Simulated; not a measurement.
# YLuN2: one candidate of a structure search, part 3 of 3

Aim: relax a trial structure of YLuN2 and see where it ends.

DFT PBE, scalar-relativistic, plane waves, PAW. Earlier steps stand in the parts before.

## Step 4: Relaxation on the finer mesh

The end of the coarse run is made exact in the group found at a tolerance of 0.06 Å and reduced to its primitive cell.

Contents of input.yaml:

```yaml
crystal:
  lattice:
    - [4.3749728641, 0.0, 0.0]
    - [-2.187486432, 3.7888376412, 0.0]
    - [0.0, 0.0, 8.1166526077]
  atoms:
    - { symbol: "Y", position: [0.0, 0.0, 0.5] }
    - { symbol: Lu, position: [0.0, 0.0, 0.0] }
    - { symbol: "N", position: [0.0, 0.0, 0.7516004586] }
    - { symbol: "N", position: [0.0, 0.0, 0.2483995414] }
basis:
  ecutwfc: 420
kpoints:
  mp_grid: { grid: [12, 12, 6] }
hamiltonian:
  xc: pbe
scf:
  occupations: { method: gaussian, width: 0.1 }
output:
  forces: true
  stress: true
  eigenvalues: true
relax:
  adjacent_minimum: "off"
  f_tol: 0.01
  max_steps: 80
  cell: { stress_tol: 0.05 }
```

Started as:

```
> dft run input.yaml --threads 1 --pin off --max-ram 2560MiB --backend cpu --events-out ev --progress --plain --runs-dir out
```

Log:

```text
Warning: RAYON_NUM_THREADS=1 ignored (pool sized by the plan → 1); use --threads N
Engine: dft, aarch64-unknown-linux-gnu
Pseudopotentials: kind: paw
Pseudopotential: Y, paw, valence charge 11, recommended cutoff 420 eV (normal), Y.paw
Pseudopotential: Lu, paw, valence charge 25, recommended cutoff 420 eV (normal), Lu.paw
Pseudopotential: N, paw, valence charge 5, recommended cutoff 420 eV (normal), N.paw
Functional definition: PBE
  parameter kappa = 0.804
  parameter beta = 0.06672455060314922
  exchange = pbe_x(kappa = kappa, mu = beta*pi^2/3)
  correlation = pbe_c(beta = beta)
Crystal: 4 atoms, lattice volume = 134.542 Å³
Basis set: ecut = 420 eV, 2661 PW (Γ), exchange–correlation on 60×60×120 points (8 copies of the dense FFT grid, shifted against one another)
Bands: 28, of which v1, the nominal top of the filled ones, is band 23 counted from 1 (22 counted from 0)
Symmetry: 24 space group operations
Space group: P6/mmm (ITA 191), of the structure as read, at distance tolerance 5.1e-5 Å
k-points: 76 of 864
Non-local potential: Y, projectors of the file, l = 0: 3, l = 1: 2, l = 2: 2, l = 3: 1
Non-local potential: Lu, projectors of the file, l = 0: 3, l = 1: 2, l = 2: 2, l = 3: 3
Non-local potential: N, projectors of the file, l = 0: 2, l = 1: 2, l = 2: 1
PAW form: soft (Blöchl's): semilocal exchange-correlation on the pseudo side does not see the compensation charge
PAW one-centre angular grid: Y, 590 points (default); XC on 64 Gauss nodes
PAW one-centre angular grid: Lu, 590 points (default); XC on 64 Gauss nodes
PAW one-centre angular grid: N, 110 points (default); XC on 64 Gauss nodes
Initial density: superposition of atomic densities (neutral atoms: chi_scale 0, normalization atom), corrected by the library's trained network
Initial wavefunctions: pseudopotential atomic-orbital guess
Functional: x = pbe(κ = 0.804, μ = 0.2195149727645171), c = pbe(β = 0.06672455060314922)
SCF iter   1: F=—  HF=-19346.311117 eV  |F-HF|=—  |Δ(HF+E_count)|=         —  Δρ=7.78e-3  dr2=9.37e-2  ethr=1.77e-3  ⟨swp⟩=6.1  Hψ=10785  notcnv=0
preconditioner: auto → LDOS  [metal: Δε(μ)=0.011 eV  Ē_g=6.245 eV  σ=0.100 eV  W_gap=0.06  n_scr=34 (ndim 8)  ℏωp=17.5 eV  f_vac=0.077  D(μ)=2.51/eV (n_scr^D=22)  β→1.0]
SCF iter   2: F=—  HF=-19346.308487 eV  |F-HF|=—  |Δ(HF+E_count)|=   2.63e-3  Δρ=4.18e-3  dr2=1.99e-2  ethr=2.04e-4  ⟨swp⟩=2.6  Hψ=4928  notcnv=0  defer=27
SCF iter   3: F=—  HF=-19346.308075 eV  |F-HF|=—  |Δ(HF+E_count)|=   4.12e-4  Δρ=2.88e-3  dr2=9.98e-3  ethr=4.33e-5  ⟨swp⟩=3.0  Hψ=4887  notcnv=0  defer=27
SCF iter   4: F=—  HF=-19346.300496 eV  |F-HF|=—  |Δ(HF+E_count)|=   7.58e-3  Δρ=1.15e-3  dr2=2.13e-3  ethr=2.17e-5  ⟨swp⟩=2.0  Hψ=4292  notcnv=0  defer=6
SCF iter   5: F=—  HF=-19346.299272 eV  |F-HF|=—  |Δ(HF+E_count)|=   1.22e-3  Δρ=3.71e-4  dr2=1.82e-4  ethr=4.64e-6  ⟨swp⟩=2.0  Hψ=3658  notcnv=0  defer=6
SCF iter   6: F=—  HF=-19346.299160 eV  |F-HF|=—  |Δ(HF+E_count)|=   1.12e-4  Δρ=7.18e-5  dr2=1.10e-5  ethr=3.96e-7  ⟨swp⟩=2.1  Hψ=3813  notcnv=0  defer=6
SCF iter   7: F=—  HF=-19346.299094 eV  |F-HF|=—  |Δ(HF+E_count)|=   6.58e-5  Δρ=1.14e-5  dr2=2.25e-7  ethr=2.40e-8  ⟨swp⟩=2.0  Hψ=3549  notcnv=0  defer=6
SCF iter   8: F=-19346.299094 eV  HF=-19346.299094 eV  |F-HF|=1.62e-8  |Δ(HF+E_count)|=   4.72e-8  Δρ=4.99e-6  dr2=2.18e-8  ethr=2.17e-10  ⟨swp⟩=10.3  Hψ=13066  notcnv=0
SCF 1 converged in 8 iterations: F = -19346.299094 eV  dr2 = 2.18e-8
relax step   1: F+E_penalty+E_count = -19346.29909426 eV  Δ(F+E_penalty+E_count) = +0.000e0 eV  max|allowed force component| = 6.670e-2 eV/Å  Δτ_max = 0.0000 Å  P = +0.187 GPa  Ω = 134.542 Å³  (8 SCF iters, dr2 threshold 1.00e-7 eV, accepted)
Crystal: 4 atoms, lattice volume = 134.105 Å³
Initial density: handed on by an earlier stage of this run
Initial wavefunctions: those handed on with the density
iter 1 solved again at ethr=4.63e-6 eV; its pass at ethr=3.10e-3 eV (dr2=2.13e-3 eV) is discarded
SCF iter   1: F=—  HF=-19346.300893 eV  |F-HF|=—  |Δ(HF+E_count)|=         —  Δρ=1.05e-3  dr2=2.29e-3  ethr=4.63e-6  ⟨swp⟩=2.1  Hψ=12338  notcnv=0
preconditioner: auto → LDOS  [metal: Δε(μ)=0.031 eV  Ē_g=6.082 eV  σ=0.100 eV  W_gap=0.17  n_scr=34 (ndim 8)  ℏωp=17.6 eV  f_vac=0.084  D(μ)=2.07/eV (n_scr^D=10)  β→1.0]
SCF iter   2: F=—  HF=-19346.300600 eV  |F-HF|=—  |Δ(HF+E_count)|=   2.93e-4  Δρ=6.05e-4  dr2=5.33e-4  ethr=4.63e-6  ⟨swp⟩=2.0  Hψ=3296  notcnv=0
SCF iter   3: F=—  HF=-19346.300517 eV  |F-HF|=—  |Δ(HF+E_count)|=   8.37e-5  Δρ=4.45e-5  dr2=2.99e-6  ethr=1.16e-6  ⟨swp⟩=2.0  Hψ=3507  notcnv=0
SCF iter   4: F=—  HF=-19346.300450 eV  |F-HF|=—  |Δ(HF+E_count)|=   6.62e-5  Δρ=4.42e-5  dr2=2.20e-6  ethr=8.70e-10  ⟨swp⟩=10.0  Hψ=14626  notcnv=0
SCF iter   5: F=-19346.300449 eV  HF=-19346.300449 eV  |F-HF|=1.25e-7  |Δ(HF+E_count)|=   1.73e-6  Δρ=9.05e-6  dr2=1.17e-7  ethr=8.70e-10  ⟨swp⟩=6.1  Hψ=13579  notcnv=0
SCF 2 converged in 5 iterations: F = -19346.300449 eV  dr2 = 1.17e-7
relax step   2: F+E_penalty+E_count = -19346.30044860 eV  Δ(F+E_penalty+E_count) = -1.354e-3 eV  max|allowed force component| = 8.780e-4 eV/Å  Δτ_max = 0.0020 Å  P = -0.028 GPa  Ω = 134.105 Å³  energy of the carried Pulay correction = +4.006e-4 eV  (5 SCF iters, dr2 threshold 4.00e-7 eV, accepted)
Initial wavefunctions: pseudopotential atomic-orbital guess (no wavefunctions were taken with the density)
iter 1 solved again at ethr=6.72e-8 eV; its pass at ethr=3.10e-3 eV (dr2=3.09e-5 eV) is discarded
SCF iter   1: F=—  HF=-19346.300127 eV  |F-HF|=—  |Δ(HF+E_count)|=         —  Δρ=1.56e-5  dr2=1.46e-7  ethr=6.72e-8  ⟨swp⟩=4.4  Hψ=18709  notcnv=0
preconditioner: auto → LDOS  [metal: Δε(μ)=0.035 eV  Ē_g=6.084 eV  σ=0.100 eV  W_gap=0.20  n_scr=34 (ndim 8)  ℏωp=17.6 eV  f_vac=0.085  D(μ)=1.97/eV (n_scr^D=4)  β→1.0]
SCF iter   2: F=—  HF=-19346.300060 eV  |F-HF|=—  |Δ(HF+E_count)|=   6.64e-5  Δρ=1.99e-5  dr2=4.66e-7  ethr=3.18e-10  ⟨swp⟩=3.0  Hψ=5443  notcnv=0
SCF iter   3: F=—  HF=-19346.300060 eV  |F-HF|=—  |Δ(HF+E_count)|=   3.64e-7  Δρ=4.43e-6  dr2=2.45e-8  ethr=3.18e-10  ⟨swp⟩=3.0  Hψ=4352  notcnv=0
SCF iter   4: F=—  HF=-19346.300060 eV  |F-HF|=—  |Δ(HF+E_count)|=   7.48e-9  Δρ=1.54e-6  dr2=4.95e-9  ethr=5.33e-11  ⟨swp⟩=2.0  Hψ=3889  notcnv=0
SCF iter   5: F=—  HF=-19346.300060 eV  |F-HF|=—  |Δ(HF+E_count)|=  5.28e-10  Δρ=3.23e-7  dr2=1.16e-10  ethr=1.08e-11  ⟨swp⟩=2.6  Hψ=3754  notcnv=0
SCF iter   6: F=—  HF=-19346.300060 eV  |F-HF|=—  |Δ(HF+E_count)|=  1.46e-11  Δρ=1.13e-7  dr2=4.17e-11  ethr=1.00e-12  ⟨swp⟩=6.9  Hψ=10904  notcnv=0
SCF iter   7: F=-19346.300060 eV  HF=-19346.300060 eV  |F-HF|=0.00e0  |Δ(HF+E_count)|=    0.00e0  Δρ=3.40e-8  dr2=1.51e-12  ethr=1.00e-12  ⟨swp⟩=5.0  Hψ=8879  notcnv=0
SCF 3 converged in 7 iterations: F = -19346.300060 eV  dr2 = 1.51e-12
relax step   3: F+E_penalty+E_count = -19346.30005999 eV  Δ(F+E_penalty+E_count) = +3.886e-4 eV  max|allowed force component| = 8.427e-4 eV/Å  Δτ_max = 0.0000 Å  P = -0.033 GPa  Ω = 134.105 Å³  stress off target by 4.13e-2 GPa  SCF on the basis re-selected at this cell (its energy is not comparable with the rows above)  (7 SCF iters)
basis re-selected at this cell: Δ(F+E_penalty+E_count) = +3.886e-4 eV, ΔP = -0.004 GPa vs the last step (what re-selecting the basis moved, of the pressure what is left beyond the Pulay correction that the steps carried, after the strain that the cell walked since its last selection, with what the two solves' SCF thresholds leave and, on support functions, any second-order correction that the steps lacked; it is no measure of the basis error at this ecutwfc). This SCF's stress stands 4.13e-2 GPa from its target on what of the cell is left free (relax.cell.stress_tol is 5.00e-2 GPa) and its largest allowed force component is 8.43e-4 eV/Å (relax.f_tol is 1.00e-2 eV/Å): within both
SCF converged after 7 iterations
Free energy (F): -19346.300060 eV
Harris-Foulkes:  -19346.300060 eV  (|F-HF|=0.00e0)
Internal energy: -19346.290225 eV  (E = F + TS)
E sigma→0 (E₀):  -19346.295143 eV
Entropy (-TS):   -0.009835 eV (-2.459 meV/atom)
Fermi energy:    4.150311 eV
--- Per-component energies (eV) ---
  E_band       = -432.174823
  E_kinetic    = 978.109013
  E_local      = -10893.765374  (includes V_loc(G=0)·N_el)
  E_nonlocal   = 718.641571
  E_hartree    = 4553.412107
  E_xc         = -508.167221
  E_vxc        = -605.023813  (∫ρ·V_xc dr)
  E_paw        = -10452.488056  (= ΣΔE_a)
  E_vpaw       = 263.039286  (= ΣTr[D̂ρ^β])
  E_aug_tail   = 0.000224  (compensation charges beyond the density's cutoff)
  E_ewald      = -3742.032489
  E_smearing   = -0.009835  (= −TS)
  E_closure    = -0.000000  (closes the sum)
  Σ components = -19346.300060   (vs F -19346.300060, Δ=0.00e0)
--- Forces (eV/Å), atoms counted from 1 ---
  atom   1  Y      0.00000000     0.00000000     0.00000000
  atom   2  Lu    -0.00000000    -0.00000000     0.00000000
  atom   3  N      0.00000000     0.00000000     0.00084266
  atom   4  N     -0.00000000    -0.00000000    -0.00084266
  max |Σ_I F_I| component: 2.87e-32 eV/Å
--- Stress (GPa, compression-positive) ---
       -0.041293      -0.000000       0.000000
       -0.000000      -0.041293       0.000000
        0.000000       0.000000      -0.015618
  P = ⅓ Tr σ = -0.0327 GPa (-0.327 kbar)
--- Band table (eV; the first three rows and the last of 76) ---
  k-point 0: bands = ["-51.8167", "-38.1673", "-22.6979", "-22.6979", "-22.4314", "-18.3586", "-18.3586", "-18.2937", "-8.4298", "-6.4797", "-0.7457", "-0.7307", "-0.5732", "-0.5732", "-0.5432", "-0.5432", "-0.5243", "0.5668", "2.4876", "2.6292", "2.6292", "3.1778", "3.9963", "3.9963", "5.0733", "6.3181", "6.3181", "6.8683"]
  k-point 1: bands = ["-51.8167", "-38.1673", "-22.6979", "-22.6979", "-22.4310", "-18.3586", "-18.3586", "-18.2959", "-8.3247", "-6.6506", "-0.7457", "-0.7307", "-0.5732", "-0.5732", "-0.5672", "-0.5440", "-0.5440", "0.8946", "2.5246", "2.6973", "2.6973", "3.1198", "3.8641", "3.8641", "4.7433", "6.3251", "6.3251", "6.8587"]
  k-point 2: bands = ["-51.8167", "-38.1673", "-22.6979", "-22.6979", "-22.4301", "-18.3586", "-18.3586", "-18.3002", "-8.0253", "-7.0738", "-0.7457", "-0.7307", "-0.6177", "-0.5733", "-0.5733", "-0.5456", "-0.5456", "1.6910", "2.6317", "2.8938", "2.8938", "2.9768", "3.5507", "3.5507", "3.9087", "6.3398", "6.3398", "6.8388"]
  k-point 75: bands = ["-51.8162", "-38.1641", "-22.7165", "-22.7165", "-22.4261", "-18.3963", "-18.3963", "-18.2941", "-7.5336", "-7.4814", "-0.7432", "-0.7347", "-0.6255", "-0.5716", "-0.5716", "-0.5532", "-0.5532", "2.5306", "2.5306", "2.5379", "2.5379", "2.7927", "2.9625", "5.7269", "5.7269", "5.9968", "5.9968", "7.0163"]
--- Relaxed structure (2 steps of the walk, 2 accepted, 1 SCFs on fresh bases) ---
  F+E_penalty+E_count = -19346.30005999 eV   max|allowed force component| = 8.427e-4 eV/Å   (the final SCF, on the basis selected at the relaxed cell)
  cell:  # Å, volume = 134.1053 Å³
    - [4.363699855550439, -2.8793239495031127e-11, -5.40144942222745e-20]
    - [-2.181849927750284, 3.779074929411562, 2.700724711082916e-20]
    - [-1.002101953543765e-19, 1.2202757936696933e-33, 8.132151136945572]
  atoms:
    - { symbol: Y, position: [7.52316384526264e-36, -2.0683464094645952e-39, 0.5] }
    - { symbol: Lu, position: [-2.762499245030869e-35, 6.205039235070009e-39, 0.0] }
    - { symbol: N, position: [8.507955891280883e-21, 6.482316400181408e-32, 0.751848294750782] }
    - { symbol: N, position: [-8.507955891280859e-21, -6.482316813850688e-32, 0.2481517052492181] }
```

Run time: 65 s. Hardware: 1 thread of Arm Neoverse V1, shared host; peak memory 0.55 GiB.

Step by step:

```
step  E - E(step 1) (eV/cell)  largest force component (eV/Å)  pressure (GPa)  volume (Å³)
   1                   0.0000                          0.0667            0.19       134.54
   2                  -0.0014                          0.0009           -0.03       134.11
   3                  -0.0010                          0.0008           -0.03       134.11
```

Step 1 is the start. Step 3 repeats the geometry before it on a plane-wave basis chosen anew for that cell, so its energy need not be comparable with the rows above.

|  | before | after | change |
| --- | --- | --- | --- |
| a (Å) | 4.375 | 4.364 | -0.3 % |
| b (Å) | 4.375 | 4.364 | -0.3 % |
| c (Å) | 8.117 | 8.132 | +0.2 % |
| volume (Å³/atom) | 33.64 | 33.53 | -0.3 % |
| shortest distance (Å) | 2.016 | 2.018 | +0.1 % |
| space group (0.01 Å) | P6/mmm | P6/mmm | same |

The run keeps the 24 symmetry operations of the start, so it could not have lowered the symmetry.

## Step 5: What came out

This closing draws on all 3 parts. Changes of volume or cell count from the first structure of part 1.

```
                                                              quantity                                                                       value
                                symmetry at the end (tolerance 0.05 Å)                                                space group P6/mmm (No. 191)
                                                     conventional cell  a = 4.364 Å, b = 4.364 Å, c = 8.132 Å, α = 90.00°, β = 90.00°, γ = 120.00°
                                                                volume                                                               33.53 Å³/atom
energy over the elements (uncorrected; H, N, O, F and Cl as molecules)                                                               +0.71 eV/atom
                                                       gap on the mesh                                                                none (metal)
```

The space group P6/mmm (No. 191) is kept, and the volume per atom grows by 102.6 % from the first guess. The formation energy is positive, so the separate elements lie lower. No finished test with a distortion of lower symmetry is shown, so the end may be a saddle point. The runs treat Lu without spin-orbit coupling.
